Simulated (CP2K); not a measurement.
# MNDOD run of CdSi2NH6F (SMILES [F][Cd][N]([SiH3])[SiH3]), part 2 of 2

CP2K 2026.2.

### Step 3. The doublet cation

Input file calc.inp:

```
&FORCE_EVAL
  METHOD QS
  &DFT
    CHARGE 1
    MULTIPLICITY 2
    SPIN_POLARIZED T
    &QS
      METHOD MNDOD
      EPS_DEFAULT 1.0E-10
      &SE
        &COULOMB
          CUTOFF [angstrom] 50
          RC_RANGE [angstrom] 0
        &END COULOMB
        &EXCHANGE
          CUTOFF [angstrom] 50
          RC_RANGE [angstrom] 0
        &END EXCHANGE
      &END SE
    &END QS
    ! no periodic images
    &POISSON
      PERIODIC NONE
      POISSON_SOLVER ANALYTIC
    &END POISSON
    &SCF
      SCF_GUESS ATOMIC
      EPS_SCF 1.0E-07
      MAX_SCF 30
      &OT ON
        MINIMIZER DIIS
        PRECONDITIONER FULL_SINGLE_INVERSE
      &END OT
      &OUTER_SCF
        EPS_SCF 1.0E-07
        MAX_SCF 10
      &END OUTER_SCF
    &END SCF
    &PRINT
      &MOMENTS
        PERIODIC F
        REFERENCE COM
        MAX_MOMENT 1
      &END MOMENTS
      &MO_CUBES
        NLUMO 3
        NHOMO -1
        WRITE_CUBE F
      &END MO_CUBES
      &HIRSHFELD OFF
      &END HIRSHFELD
    &END PRINT
  &END DFT
  &SUBSYS
    ! box in angstrom
    &CELL
      ABC [angstrom] 21.3 19.9 20.3
      PERIODIC NONE
    &END CELL
    &COORD
      UNIT bohr
      F     -0.4369047    -4.7178902     3.0492621
      Cd    -0.0629279    -1.3670279     5.0914891
      N      0.1298242     1.3759096     1.0754431
      Si    -2.5078555     1.0658055    -0.7163952
      Si     2.7652362     0.3386389    -0.8825021
      H     -4.8150222     1.8897261     0.8244875
      H     -2.4511638     2.6361679    -2.9806650
      H     -2.9277527    -1.5817008    -1.4511207
      H      5.1459132     0.6160507     0.6498768
      H      2.9086665     1.9415046    -3.0830882
      H      2.3757637    -2.3048990    -1.5378591
    &END COORD
    &TOPOLOGY
      &CENTER_COORDINATES
      &END CENTER_COORDINATES
    &END TOPOLOGY
  &END SUBSYS
  &PRINT
    &FORCES ON
    &END FORCES
  &END PRINT
&END FORCE_EVAL

&GLOBAL
  PROJECT_NAME calc
  RUN_TYPE ENERGY_FORCE
  PRINT_LEVEL MEDIUM
&END GLOBAL
```

The run is started by

```bash
$ OMP_NUM_THREADS=1 cp2k.psmp calc.inp > calc.out
```

What it wrote:

```text
CP2K| version string:                                       CP2K version 2026.2
 CP2K| Input file name                                                  calc.inp

 GLOBAL| Basis set file name                                           BASIS_SET
 GLOBAL| Potential file name                                           POTENTIAL
 GLOBAL| Coordinate file name                                      __STD_INPUT__
 GLOBAL| Method name                                                        CP2K
 GLOBAL| Project name                                                       calc
 GLOBAL| Run type                                                   ENERGY_FORCE
 GLOBAL| FFT library                                                       FFTW3
 GLOBAL| Diagonalization library                                       ScaLAPACK
 GLOBAL| Global print level                                               MEDIUM
 GLOBAL| Total number of message passing processes                             1
 GLOBAL| Number of threads for this process                                    1
 GLOBAL| CPU model name                                                  UNKNOWN

 CELL| Volume [angstrom^3]:                                          8604.561000
 CELL| Vector a [angstrom]:      21.300     0.000     0.000   |a| =    21.300000
 CELL| Vector b [angstrom]:       0.000    19.900     0.000   |b| =    19.900000
 CELL| Vector c [angstrom]:       0.000     0.000    20.300   |c| =    20.300000
 CELL| Angle (b,c), alpha [degree]:                                    90.000000
 CELL| Angle (a,c), beta  [degree]:                                    90.000000
 CELL| Angle (a,b), gamma [degree]:                                    90.000000
 CELL| Numerically orthorhombic:                                             YES
 CELL| Periodicity                                                          NONE

 GENERATE|  Preliminary Number of Bonds generated:                             0
 GENERATE|  Achieved consistency in connectivity generation.

                                   2008 - 2015

 SEMIEMPIRICAL|                             Coulomb Integral cutoff/taper values
 SEMIEMPIRICAL| Cutoff [a.u.]                                             94.486
 SEMIEMPIRICAL| Taper  [a.u.]                                             94.486
 SEMIEMPIRICAL| Range  [a.u.]                                              0.000

 SEMIEMPIRICAL|                            Exchange Integral cutoff/taper values
 SEMIEMPIRICAL| Cutoff [a.u.]                                             94.486
 SEMIEMPIRICAL| Taper  [a.u.]                                             94.486
 SEMIEMPIRICAL| Range  [a.u.]                                              0.000

 ATOMIC KIND INFORMATION

  1. Atomic kind: F                                     Number of atoms:       1

     Orbital Basis Set                                           Fluorine_STO-6G

       Number of orbital shell sets:                                           2
       Number of orbital shells:                                               2
       Number of primitive Cartesian functions:                               12
       Number of Cartesian basis functions:                                    4
       Number of spherical basis functions:                                    4
       Norm type:                                                              2

     AE Potential information for                                       Fluorine
       Gaussian exponent of the core charge distribution:               3.858025
       Electronic configuration (s p d ...):                       2   5   0   0

  2. Atomic kind: Cd                                    Number of atoms:       1

     Orbital Basis Set                                            Cadmium_STO-6G

       Number of orbital shell sets:                                           2
       Number of orbital shells:                                               2
       Number of primitive Cartesian functions:                               12
       Number of Cartesian basis functions:                                    4
       Number of spherical basis functions:                                    4
       Norm type:                                                              2

     AE Potential information for                                        Cadmium
       Gaussian exponent of the core charge distribution:               0.913075
       Electronic configuration (s p d ...):                       2   0   0   0

  3. Atomic kind: N                                     Number of atoms:       1

     Orbital Basis Set                                           Nitrogen_STO-6G

       Number of orbital shell sets:                                           2
       Number of orbital shells:                                               2
       Number of primitive Cartesian functions:                               12
       Number of Cartesian basis functions:                                    4
       Number of spherical basis functions:                                    4
       Norm type:                                                              2

     AE Potential information for                                       Nitrogen
       Gaussian exponent of the core charge distribution:               3.555556
       Electronic configuration (s p d ...):                       2   3   0   0

  4. Atomic kind: Si                                    Number of atoms:       2

     Orbital Basis Set                                            Silicon_STO-6G

[... 114 lines left out ...]
  Step     Update method      Time    Convergence         Total energy    Change
[... 14 lines left out ...]
  Total energy [eV]:                                         -958.52464421903676
[... 2 lines left out ...]
  Heat of formation [kcal/mol]:                               268.79846845806418
[... 1 line left out ...]
  outer SCF iter =    1 RMS gradient =   0.24E-02 energy =        -35.2251340568
[... 11 lines left out ...]
  ----------------------------------- OT ---------------------------------------

  Step     Update method      Time    Convergence         Total energy    Change
  ------------------------------------------------------------------------------
     1 OT DIIS     0.80E-01    0.0     0.00487287       -35.2303424796 -5.21E-03
     2 OT DIIS     0.80E-01    0.0     0.00457302       -35.2321303842 -1.79E-03
     3 OT DIIS     0.80E-01    0.0     0.00301302       -35.2422347405 -1.01E-02
[... 26 lines of this table left out ...]
    30 OT DIIS     0.80E-01    0.0     0.00000404       -35.2533039767 -3.58E-09

  Leaving inner SCF loop after reaching    30 steps.

  Core-core repulsion energy [eV]:                           1598.33943758952501
  Core Hamiltonian energy [eV]:                             -1539.47683985334288
  Two-electron integral energy [eV]:                        -2036.30756891589954
  Electronic energy [eV]:                                   -2557.63062431129265

  Total energy [eV]:                                         -959.29118672176764

  Atomic reference energy [eV]:                               970.18084810112271
  Heat of formation [kcal/mol]:                               251.12157700811699

  outer SCF iter =    2 RMS gradient =   0.40E-05 energy =        -35.2533039767

  ----------------------------------- OT ---------------------------------------
  Minimizer      : DIIS                : direct inversion
                                         in the iterative subspace
                                         using   7 DIIS vectors
                                         safer DIIS on
  Preconditioner : FULL_SINGLE_INVERSE : inversion of
                                         H + eS - 2*(Sc)(c^T*H*c+const)(Sc)^T
  Precond_solver : DEFAULT
  stepsize       :    0.08000000                  energy_gap     :    0.08000000
  eps_taylor     :   0.10000E-15                  max_taylor     :             4
  ----------------------------------- OT ---------------------------------------

  Step     Update method      Time    Convergence         Total energy    Change
  ------------------------------------------------------------------------------
     1 OT DIIS     0.80E-01    0.1     0.00000297       -35.2533039880 -1.13E-08
     2 OT DIIS     0.80E-01    0.0     0.00000284       -35.2533039886 -6.69E-10
     3 OT DIIS     0.80E-01    0.0     0.00000245       -35.2533039918 -3.15E-09
[... 8 lines of this table left out ...]
    12 OT DIIS     0.80E-01    0.0     0.00000010       -35.2533040030 -1.60E-12

  *** SCF run converged in    12 steps ***

  Core-core repulsion energy [eV]:                           1598.33943758952501
  Core Hamiltonian energy [eV]:                             -1539.47769514633706
  Two-electron integral energy [eV]:                        -2036.30585976309271
  Electronic energy [eV]:                                   -2557.63062502788353

  Total energy [eV]:                                         -959.29118743835863

  Atomic reference energy [eV]:                               970.18084810112271
  Heat of formation [kcal/mol]:                               251.12156048313557

  outer SCF iter =    3 RMS gradient =   0.99E-07 energy =        -35.2533040030
  outer SCF loop converged in   3 iterations or   72 steps

 POPULATION ANALYSIS

 # Atom  Element  Kind  Atomic population (alpha,beta)   Net charge  Spin moment
      1     F        1           3.700656     3.690762    -0.391418     0.009893
      2     Cd       2           0.437023     0.476193     1.086784    -0.039170
      3     N        3           3.179336     2.248367    -0.427703     0.930969
[... 7 lines of this table left out ...]
     11     H        5           0.616759     0.561814    -0.178573     0.054945
 # Total charge and spin        14.000000    13.000000     1.000000

 SE_DIPOLE| Dipole type                                             non-periodic
 SE_DIPOLE| Moment [a.u.]          -0.47264698      -1.62250472      -1.65552229
 SE_DIPOLE| Moment [Debye]         -1.20134867      -4.12399525      -4.20791754
 SE_DIPOLE| Derivative [a.u.]       0.00000000       0.00000000       0.00000000

 *** WARNING in qs_scf_post_se.F:140 :: Printing of MO cube files not ***
 *** implemented for Semi-Empirical method.                           ***

 ENERGY| Total FORCE_EVAL ( QS ) energy [hartree]            -35.253304003032824

 FORCES| Atomic forces [hartree/bohr]
 FORCES|   Atom     x               y               z               |f|
 FORCES|      1  5.88946352E-03  4.88181566E-02  3.51872793E-02   6.04652199E-02
 FORCES|      2 -4.52086344E-03 -2.65332638E-02 -6.13355659E-02   6.69813701E-02
 FORCES|      3  4.93837214E-02 -4.20257900E-02  7.50007190E-02   9.91464917E-02
[... 8 lines of this table left out ...]
 FORCES| Sum     2.22044605E-16  4.99600361E-16  7.07767178E-16
 FORCES| Total atomic force                                       8.94337020E-16

 MEMORY| Estimated peak process memory [MiB]                                 140

 -------------------------------------------------------------------------------
 ----                             MULTIGRID INFO                            ----
 -------------------------------------------------------------------------------
 total grid count     :          3660              cutoff [a.u.]            1.00

 -------------------------------------------------------------------------------
 -                                                                             -
 -                                T I M I N G                                  -
 -                                                                             -
 -------------------------------------------------------------------------------
 SUBROUTINE                       CALLS  ASD         SELF TIME        TOTAL TIME
                                MAXIMUM       AVERAGE  MAXIMUM  AVERAGE  MAXIMUM
 CP2K                                 1  1.0    0.004    0.004    1.536    1.536
 qs_forces                            1  2.0    0.000    0.000    1.523    1.523
 qs_energies                          1  3.0    0.000    0.000    1.515    1.515
 scf_env_do_scf                       1  4.0    0.000    0.000    1.508    1.508
 scf_env_do_scf_inner_loop           72  5.0    0.005    0.005    1.460    1.460
 qs_scf_new_mos                      72  6.0    0.001    0.001    1.305    1.305
 qs_scf_loop_do_ot                   72  7.0    0.001    0.001    1.305    1.305
 ot_scf_mini                         72  8.0    0.002    0.002    1.239    1.239
 dbcsr_multiply_generic            2982 11.2    0.075    0.075    1.131    1.131
 ot_mini                             72  9.0    0.001    0.001    0.853    0.853
 qs_ot_get_derivative               144 10.0    0.001    0.001    0.711    0.711
 make_m2s                          5964 12.2    0.034    0.034    0.462    0.462
 qs_ot_get_derivative_diag           86 11.0    0.002    0.002    0.330    0.330
 multiply_cannon                   2982 12.2    0.184    0.184    0.320    0.320
 qs_ot_get_p                        150  8.9    0.001    0.001    0.274    0.274
 -------------------------------------------------------------------------------

 -------------------------------------------------------------------------------
```

Run time: 1.9 s. Hardware: 1 thread of Arm Neoverse N1, shared host; peak memory 0.14 GiB.

### Step 4. Outcome

This closing draws on all 2 parts.

Level: MNDOD.

```
                                                    quantity           value
                             singlet CdSi2NH6F: total energy    -35.60699 Eh
                            singlet CdSi2NH6F: dipole moment          9.18 D
singlet CdSi2NH6F: heat of formation at this unrelaxed shape   29.2 kcal/mol
                 singlet CdSi2NH6F: largest force on an atom      4.862 eV/Å
                                doublet cation: total energy    -35.25330 Eh
   doublet cation: heat of formation at this unrelaxed shape  251.1 kcal/mol
                    doublet cation: largest force on an atom      7.751 eV/Å
          vertical ionisation energy (to the doublet cation)        9.624 eV
```

Removing an electron at fixed nuclei costs 9.62 eV (222 kcal/mol). The largest force (singlet CdSi2NH6F) is 4.86 eV/Å: the shape isn't a stationary point for this species at this level.
